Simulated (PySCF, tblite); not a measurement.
**CH₁₂AsNSi₃: geometry, infrared bands and NMR shifts**

Aim: predict the infrared bands and NMR shifts of CH₁₂AsNSi₃ (`C[SiH2]N[SiH2][AsH][SiH3]`).

Computed with tblite 0.8.0 and PySCF 2.14.0, with density-fitted response routines of our own, on a single molecule in the gas phase. Atoms count from 0, in the outputs and in this text.

**1. Starting geometry**

18 atoms, charge 0, multiplicity 1; geometry from: force field or distance geometry start.

Bonds of the start (Å): C0–Si1 1.85, Si1–N2 1.79, N2–Si3 1.78, Si3–As4 2.31, As4–Si5 2.31, C0–H6 1.12, C0–H7 1.11, C0–H8 1.11, Si1–H9 1.47, Si1–H10 1.48, N2–H11 1.04, Si3–H12 1.49, Si3–H13 1.47, As4–H14 1.55, Si5–H15 1.47, Si5–H16 1.48, Si5–H17 1.47.

**2. Optimising the geometry with GFN2-xTB**

The job: settings as JSON, then the geometry in Å.

```
{"job": {"kind": "relax", "xc": "GFN2-xTB", "basis": "xTB"}, "charge": 0, "multiplicity": 1}
C     -3.342700     0.698600     0.128700
Si    -1.989200    -0.564000     0.141500
N     -0.496800     0.136900    -0.564100
Si     0.778800    -1.095200    -0.490000
As     2.759700    -0.221700    -1.299100
Si     3.072400     1.083000     0.585100
H     -3.554400     1.009800    -0.921000
H     -4.262700     0.268600     0.577500
H     -3.035800     1.584700     0.721000
H     -2.407500    -1.742900    -0.626400
H     -1.724200    -0.970700     1.540500
H     -0.217000     0.920100     0.060400
H      0.972900    -1.522900     0.924300
H      0.401100    -2.268100    -1.296700
H      3.604200    -1.387700    -0.718300
H      2.111600     2.195800     0.595500
H      4.447300     1.623600     0.591000
H      2.873500     0.258400     1.791600
```

Launch:

```
OMP_NUM_THREADS=1 python probes_run.py task.json out
```

One launch serves the whole session: the jobs run in the order shown.

What it wrote:

```text
step      E/eV     max force
  0    -510.81730    1.674
  1    -510.91790    1.236
  2    -510.98475    0.691
  3    -511.02454    0.671
  4    -511.06804    0.367
  5    -511.08794    0.389
  6    -511.11081    0.470
  7    -511.12771    0.356
  8    -511.14095    0.288
  9    -511.15376    0.315
 10    -511.16903    0.441
 11    -511.18708    0.442
 12    -511.20342    0.290
 13    -511.21315    0.203
 14    -511.21750    0.171
 15    -511.22055    0.225
 16    -511.22378    0.159
 17    -511.22711    0.148
 18    -511.23132    0.164
 19    -511.23523    0.223
 20    -511.24023    0.224
 21    -511.24396    0.162
 22    -511.24677    0.150
 23    -511.24956    0.324
 24    -511.25240    0.231
 25    -511.25640    0.156
 26    -511.26163    0.157
 27    -511.26398    0.145
 28    -511.26767    0.135
 29    -511.27000    0.123
 30    -511.27213    0.156
 31    -511.27412    0.148
 32    -511.27630    0.106
 33    -511.27814    0.103
 34    -511.27951    0.082
 35    -511.28078    0.100
 36    -511.28223    0.115
 37    -511.28357    0.090
 38    -511.28447    0.081
 39    -511.28507    0.071
 40    -511.28585    0.077
 41    -511.28693    0.088
 42    -511.28793    0.071
 43    -511.28851    0.060
 44    -511.28884    0.048
 45    -511.28914    0.045
 46    -511.28948    0.046
 47    -511.28973    0.031
 48    -511.28987    0.023
 49    -511.28997    0.024
 50    -511.29011    0.038
 51    -511.29031    0.045
 52    -511.29052    0.035
 53    -511.29066    0.031
 54    -511.29075    0.025
 55    -511.29082    0.023
 56    -511.29092    0.029
 57    -511.29104    0.027
 58    -511.29116    0.031
 59    -511.29128    0.030
 60    -511.29141    0.030
 61    -511.29153    0.030
 62    -511.29165    0.027
 63    -511.29176    0.039
 64    -511.29188    0.043
 65    -511.29202    0.036
 66    -511.29222    0.041
 67    -511.29244    0.035
 68    -511.29259    0.025
 69    -511.29267    0.025
 70    -511.29274    0.019
 71    -511.29284    0.029
 72    -511.29296    0.035
 73    -511.29307    0.029
 74    -511.29315    0.018
 75    -511.29321    0.018
 76    -511.29327    0.021
 77    -511.29333    0.026
 78    -511.29337    0.020
 79    -511.29339    0.012
 80    -511.29342    0.012
 81    -511.29346    0.020
 82    -511.29351    0.025
 83    -511.29354    0.018
 84    -511.29356    0.010
 85    -511.29357    0.011
 86    -511.29359    0.015
 87    -511.29363    0.025
 88    -511.29368    0.027
 89    -511.29373    0.017
 90    -511.29376    0.011
 91    -511.29377    0.010
 92    -511.29379    0.018
 93    -511.29383    0.025
 94    -511.29389    0.025
 95    -511.29395    0.014
 96    -511.29399    0.016
 97    -511.29402    0.018
 98    -511.29407    0.024
 99    -511.29418    0.035
100    -511.29436    0.039
101    -511.29454    0.032
102    -511.29451    0.109
103    -511.29473    0.018
104    -511.29477    0.016
105    -511.29490    0.025
106    -511.29501    0.029
107    -511.29520    0.029
108    -511.29533    0.027
109    -511.29546    0.022
110    -511.29555    0.024
111    -511.29564    0.023
112    -511.29570    0.025
113    -511.29575    0.031
114    -511.29579    0.020
115    -511.29587    0.013
116    -511.29592    0.015
117    -511.29601    0.019
118    -511.29607    0.019
119    -511.29611    0.016
120    -511.29613    0.010
```

Along the way: (not every step is listed)

```
step  energy from step 0 (eV)  largest force (eV/Å)
   0                   0.0000                1.6735
   1                  -0.1006                1.2363
   2                  -0.1675                0.6906
   3                  -0.2072                0.6715
   4                  -0.2507                0.3670
   5                  -0.2706                0.3894
   6                  -0.2935                0.4695
   7                  -0.3104                0.3563
   8                  -0.3236                0.2878
  18                  -0.4140                0.1637
  28                  -0.4504                0.1353
  38                  -0.4672                0.0810
  48                  -0.4726                0.0230
  58                  -0.4739                0.0305
  68                  -0.4753                0.0252
  78                  -0.4761                0.0203
  88                  -0.4764                0.0273
  98                  -0.4768                0.0237
 108                  -0.4780                0.0266
 115                  -0.4786                0.0132
 116                  -0.4786                0.0146
 117                  -0.4787                0.0189
 118                  -0.4788                0.0187
 119                  -0.4788                0.0156
 120                  -0.4788                0.0100
```

Distances of close pairs at the start and the end, largest changes first:

| bond | before (Å) | after (Å) | change (Å) |
| --- | --- | --- | --- |
| Si1–N2 | 1.793 | 1.728 | -0.066 |
| As4–H14 | 1.552 | 1.506 | -0.047 |
| C0–Si1 | 1.851 | 1.893 | +0.042 |
| N2–Si3 | 1.775 | 1.733 | -0.042 |
| N2–H11 | 1.040 | 1.008 | -0.032 |
| C0–H6 | 1.115 | 1.086 | -0.029 |
| C0–H7 | 1.110 | 1.085 | -0.026 |
| C0–H8 | 1.109 | 1.086 | -0.023 |

The next job starts from the end point, and lists it.

**3. Infrared spectrum with GFN2-xTB**

The job: settings as JSON, then the geometry in Å.

```
{"job": {"kind": "ir", "xc": "GFN2-xTB", "basis": "xTB"}, "charge": 0, "multiplicity": 1}
C     -3.159254     0.866706     0.127245
Si    -2.093313    -0.690233     0.284092
N     -0.518795    -0.279783    -0.296258
Si     0.853733    -1.330314    -0.425012
As     2.564812    -0.013427    -1.266595
Si     3.015913     1.171290     0.677462
H     -3.213659     1.214423    -0.900424
H     -4.172616     0.668027     0.459189
H     -2.769038     1.679877     0.731904
H     -2.657354    -1.785887    -0.515888
H     -1.959083    -1.115632     1.680760
H     -0.443240     0.609388    -0.764386
H      1.042426    -1.922859     0.909823
H      0.533554    -2.453879    -1.326685
H      3.602156    -1.065702    -0.977722
H      1.976215     2.191845     0.878789
H      4.295545     1.888009     0.556054
H      3.093238     0.374470     1.909342
```

What it wrote:

```text
mode    cm-1     km/mol
  1      17.8      0.18
  2      25.2      0.99
  3      53.2      3.78
  4      62.8      0.74
  5      82.0      0.39
  6     105.7      1.40
  7     126.3      0.18
  8     151.2      5.86
  9     188.2     44.71
 10     212.0      9.46
 11     360.6      4.21
 12     386.3      6.60
 13     420.5     43.89
 14     431.5     38.74
 15     471.8     21.10
 16     483.3     63.75
 17     550.7      2.56
 18     605.9     55.60
 19     612.3     30.95
 20     661.5     73.05
 21     673.5    417.39
 22     712.2    364.09
 23     733.1     85.63
 24     767.7     24.51
 25     786.4    538.21
 26     796.2     28.86
 27     799.5    278.15
 28     813.8    133.70
 29     822.6     98.29
 30     831.7    239.50
 31     855.9    302.67
 32     978.1    391.28
 33    1193.1    396.17
 34    1375.4     12.15
 35    1493.1      0.05
 36    1499.3      0.23
 37    1872.1    663.25
 38    2118.9    346.79
 39    2158.3    113.45
 40    2178.2    426.27
 41    2185.5    282.45
 42    2196.2    200.93
 43    2199.4    604.70
 44    2234.4    290.11
 45    3035.0     34.49
 46    3039.7     30.56
 47    3056.5     28.27
 48    3457.3      1.33
```

Which atoms move in the most intense modes:

| cm⁻¹ | km/mol | atoms |
| --- | --- | --- |
| 674 | 417.4 | H9 22 %, H10 21 %, H7 11 %, H12 10 % |
| 712 | 364.1 | H13 26 %, H12 22 %, Si3 14 %, H14 11 % |
| 786 | 538.2 | H15 33 %, H17 29 %, H16 20 % |
| 978 | 391.3 | N2 53 %, H11 23 %, Si1 13 % |
| 1193 | 396.2 | H11 73 %, N2 24 % |
| 1872 | 663.2 | H14 99 % |
| 2178 | 426.3 | H16 89 % |
| 2199 | 604.7 | H9 58 %, H17 29 % |

**4. NMR shieldings: PBE0/pcSseg-1**

Same as in step 3 but for these lines:

```diff
@@ -1,2 +1,2 @@
-{"job": {"kind": "ir", "xc": "GFN2-xTB", "basis": "xTB"}, "charge": 0, "multiplicity": 1}
+{"job": {"kind": "nmr", "xc": "PBE0", "basis": "pcSseg-1"}, "charge": 0, "multiplicity": 1}
 C     -3.159254     0.866706     0.127245
```

Method: GIAO PBE0/pcSseg-1 NMR shielding, non-relativistic, gas phase.

What it wrote:

```text
coarse grid: 66536 points
cycle   1  E = -3203.3827182837  dE = -6.581e-01  |g| = 8.332e-01  |ddm| = 3.845e+00
cycle   2  E = -3203.3358824032  dE =  4.684e-02  |g| = 8.185e-01  |ddm| = 1.077e+00
cycle   3  E = -3203.4467737827  dE = -1.109e-01  |g| = 1.984e-01  |ddm| = 8.313e-01
cycle   4  E = -3203.4550474623  dE = -8.274e-03  |g| = 4.651e-02  |ddm| = 2.008e-01
cycle   5  E = -3203.4554118371  dE = -3.644e-04  |g| = 9.975e-03  |ddm| = 4.289e-02
cycle   6  E = -3203.4554374374  dE = -2.560e-05  |g| = 1.710e-03  |ddm| = 1.079e-02
cycle   7  E = -3203.4554380668  dE = -6.294e-07  |g| = 4.401e-04  |ddm| = 2.159e-03
final grid: 135520 points
cycle   8  E = -3203.4555022504  dE = -8.218e-08  |g| = 4.217e-04  |ddm| = 2.208e-03
cycle   9  E = -3203.4555022513  dE = -8.613e-10  |g| = 4.275e-04  |ddm| = 9.360e-04
cycle  10  E = -3203.4555022921  dE = -4.077e-08  |g| = 2.575e-05  |ddm| = 4.633e-04
cycle  11  E = -3203.4555022923  dE = -1.792e-10  |g| = 7.716e-06  |ddm| = 3.862e-05
converged SCF energy = -3203.4555022923

GIAO shielding tensors (ppm)
atom      isotropic    diamagn.    paramagn.     s11        s22        s33       span
  0 C      191.016     253.380     -62.364    181.389    192.251    199.408     18.019
  1 Si     381.465     881.249    -499.784    350.794    362.133    431.469     80.674
  2 N      258.812     328.900     -70.088    221.613    272.074    282.748     61.135
  3 Si     375.924     880.710    -504.786    345.154    349.641    432.977     87.824
  4 As    2077.753    2881.339    -803.585   1918.303   1999.594   2315.363    397.060
  5 Si     430.033     879.771    -449.738    389.588    427.062    473.448     83.860
  6 H       31.456      30.907       0.549     27.048     29.648     37.673     10.625
  7 H       31.651      27.254       4.396     27.128     27.721     40.103     12.975
  8 H       31.340      32.095      -0.755     26.834     29.575     37.611     10.777
  9 H       26.814      29.539      -2.724     22.944     25.318     32.181      9.236
 10 H       26.862      30.402      -3.540     23.069     25.616     31.899      8.830
 11 H       32.509      37.808      -5.299     22.017     34.547     40.963     18.947
 12 H       26.281      30.668      -4.388     22.628     25.153     31.060      8.432
 13 H       26.201      29.408      -3.207     21.925     24.730     31.947     10.022
 14 H       30.488      29.477       1.011     22.610     23.997     44.857     22.247
 15 H       27.677      29.772      -2.095     23.517     26.197     33.317      9.800
 16 H       27.462      28.254      -0.792     23.174     24.829     34.383     11.209
 17 H       27.417      28.983      -1.566     23.369     25.169     33.713     10.345
```

It took 48 s on 1 thread of Arm Neoverse V2, shared host; peak memory 1 GiB.

The references, computed at this level on geometries of the same kind, shield at (ppm): ¹H TMS 31.72, ¹³C TMS 186.9, ²⁹Si TMS 349.2, ¹⁵N NH3 267.7, ⁷⁵As AsH3 1989. Their shielding less the atom's gives the shift. The references are single molecules in the gas phase, so shifts against H2O, NH3, PH3, H3PO4 or CFCl3 are not on the usual liquid scales and can be off by tens of ppm. Shifts against hydride references such as AlH4− lie on their own scale. Atoms listed in one row are averaged.

```
        atoms                               environment  σ (ppm)  δ (ppm)
           C0                methyl carbon bonded to Si    191.0     -4.1
     H12, H13     hydrogen on a silicon bonded to As, N    26.24     5.48
      H9, H10      hydrogen on a silicon bonded to C, N    26.84     4.88
H15, H16, H17        hydrogen on a silicon bonded to As    27.52     4.20
          H14     hydrogen on an arsenic bonded to 2 Si    30.49     1.23
   H6, H7, H8  hydrogen on a methyl carbon bonded to Si    31.48     0.23
          H11     hydrogen on a nitrogen bonded to 2 Si    32.51    -0.79
          Si3              silicon bonded to As, N, 2 H    375.9    -26.8
          Si1               silicon bonded to C, N, 2 H    381.5    -32.3
          Si5                 silicon bonded to As, 3 H    430.0    -80.9
           N2                nitrogen bonded to 2 Si, H    258.8      8.9
          As4                 arsenic bonded to 2 Si, H     2078      -89
```

The run also stored atomic charges by several schemes (e):

| atoms | Mulliken | IAO | Hirshfeld | ESP fit |
| --- | --- | --- | --- | --- |
| C0 | -0.65 | -0.72 | -0.21 | -0.73 |
| Si1 | 0.78 | 0.91 | 0.38 | 0.75 |
| N2 | -0.86 | -0.95 | -0.34 | -0.78 |
| Si3 | 0.73 | 0.69 | 0.30 | 0.43 |
| As4 | -0.58 | -0.16 | -0.01 | -0.29 |
| Si5 | 0.41 | 0.38 | 0.23 | 0.35 |

Mayer bond orders: C0–Si1 0.96, Si1–N2 0.94, N2–Si3 0.92, Si3–As4 0.93, As4–Si5 0.92.

The fields below are evaluated on a grid from the run's orbitals.

Frontier orbitals at PBE0/pcSseg-1, with the share of their density that lies nearest to each atom:

```
orbital  energy (eV)                                                   lies on
   HOMO        -7.30  N2 54 %; H9, H13 about 9 % each; H10, H11 about 6 % each
   LUMO        -0.37          As4 21 %; Si3 15 %; H11, H13, H14 about 9 % each
```

ELF in a plane through or near 9 of the atoms.

Ten even steps from '0' (0.00) to '9' (1.00):
```
0000000000000000000000000000
0000000000000000000000000000
0000000000000000000000000000
0000000005620000000000000000
0002662159993000005620000000
0008998279997000059970000000
0029999469993000079982210000
0029999355850000028868982000
0005885342300243017119995000
0000013577301577528968982000
0000001465544743811541100000
0000035545821487711640000000
0000199954525354249995000000
0000089941211330059999200000
0000015300169982029996000000
0000000000189994007871000000
0000000000069992000000000000
0000000000004410000000000000
0000000000000000000000000000
0000000000000000000000000000
```
The map spans 13.9 Å across and 10.8 Å up, centred on the molecule. Atoms in the plane (x, y in Å): C0 (3.1, 1.0), N2 (0.5, -0.4), Si3 (-0.8, -1.5), Si5 (-3.1, 1.2), H7 (4.1, 0.9), H8 (2.7, 1.9), H9 (2.7, -1.8), H15 (-2.1, 2.2), H16 (-4.4, 1.8).

log10 of the density (e/Å³) in the same plane.

Values, 10 rows by 14 columns:
```
-4.0 -4.0 -4.0 -4.0 -4.0 -4.0 -4.0 -4.0 -4.0 -4.0 -4.0 -4.0 -4.0 -4.0
-4.0 -4.0 -3.7 -3.3 -3.0 -3.0 -3.6 -4.0 -4.0 -4.0 -4.0 -4.0 -4.0 -4.0
-4.0 -3.0 -2.0 -1.7 -1.4 -1.1 -2.3 -3.6 -3.1 -1.9 -2.0 -2.8 -3.9 -4.0
-3.9 -2.4 -0.7 -0.2 -0.3 -0.2 -1.9 -2.9 -2.1 -0.3 -0.4 -1.4 -2.7 -4.0
-4.0 -2.6 -1.2 -0.4  0.8 -0.9 -1.6 -0.9 -1.2 -0.2  0.6 -0.1 -1.9 -3.9
-4.0 -3.5 -2.3 -1.2 -0.5 -0.7 -0.6  0.7  0.1  0.1 -0.7 -1.6 -2.8 -4.0
-4.0 -3.9 -2.3 -0.9 -0.8 -0.5  1.9 -0.4 -0.8 -0.1 -0.6 -2.3 -3.7 -4.0
-4.0 -4.0 -3.0 -2.0 -1.9 -1.2 -0.2 -0.8 -2.0 -1.2 -1.4 -2.6 -4.0 -4.0
-4.0 -4.0 -4.0 -3.6 -3.2 -2.2 -1.3 -1.7 -2.7 -2.7 -2.8 -3.6 -4.0 -4.0
-4.0 -4.0 -4.0 -4.0 -4.0 -3.5 -3.0 -3.2 -4.0 -4.0 -4.0 -4.0 -4.0 -4.0
```
The map spans 13.9 Å across and 10.8 Å up, centred on the molecule. Atoms in the plane (x, y in Å): C0 (3.1, 1.0), N2 (0.5, -0.4), Si3 (-0.8, -1.5), Si5 (-3.1, 1.2), H7 (4.1, 0.9), H8 (2.7, 1.9), H9 (2.7, -1.8), H15 (-2.1, 2.2), H16 (-4.4, 1.8).

On the surface of density 0.002 e/bohr³ the electrostatic potential runs from -0.50 V near N2 to 1.42 V near H11.

**5. Outcome**

```
                                                              quantity                                    value
                             strongest single infrared mode (GFN2-xTB)                    1872 cm⁻¹, 663 km/mol
                                          zero-point energy (GFN2-xTB)                            72.7 kcal/mol
                                ¹³C shifts against TMS (PBE0/pcSseg-1)                                 -4.1 ppm
¹H shifts against TMS (PBE0/pcSseg-1, means over atoms taken as alike)  5.48, 4.88, 4.20, 1.23, 0.23, -0.79 ppm
                               ²⁹Si shifts against TMS (PBE0/pcSseg-1)                  -26.8, -32.3, -80.9 ppm
                                ¹⁵N shifts against NH3 (PBE0/pcSseg-1)                                  8.9 ppm
                              ⁷⁵As shifts against AsH3 (PBE0/pcSseg-1)                                  -89 ppm
                                 surface potential, least and greatest                       -0.50 V and 1.42 V
```

What this shows: Over 120 steps the energy fell by 0.479 eV; of the close pairs, Si1–N2 changed most, 1.793 to 1.728 Å. All 48 modes are real, so the xTB geometry is a minimum. The strongest single mode, at 1872 cm⁻¹, moves mainly H14. GFN2-xTB is a fitted tight-binding method: band positions and strengths are rough. Its intensities can rank the bands wrongly. At PBE0/pcSseg-1: Shielding is most anisotropic at As4 (span 397 ppm, paramagnetic term -804 ppm). By nearest atom (PBE0/pcSseg-1), the HOMO sits on N2 54 %; H9, H13 about 9 % each and the LUMO on As4 21 %; Si3 15 %. Spin-orbit coupling is left out, which matters for shieldings and couplings at and beside the heavy atoms.
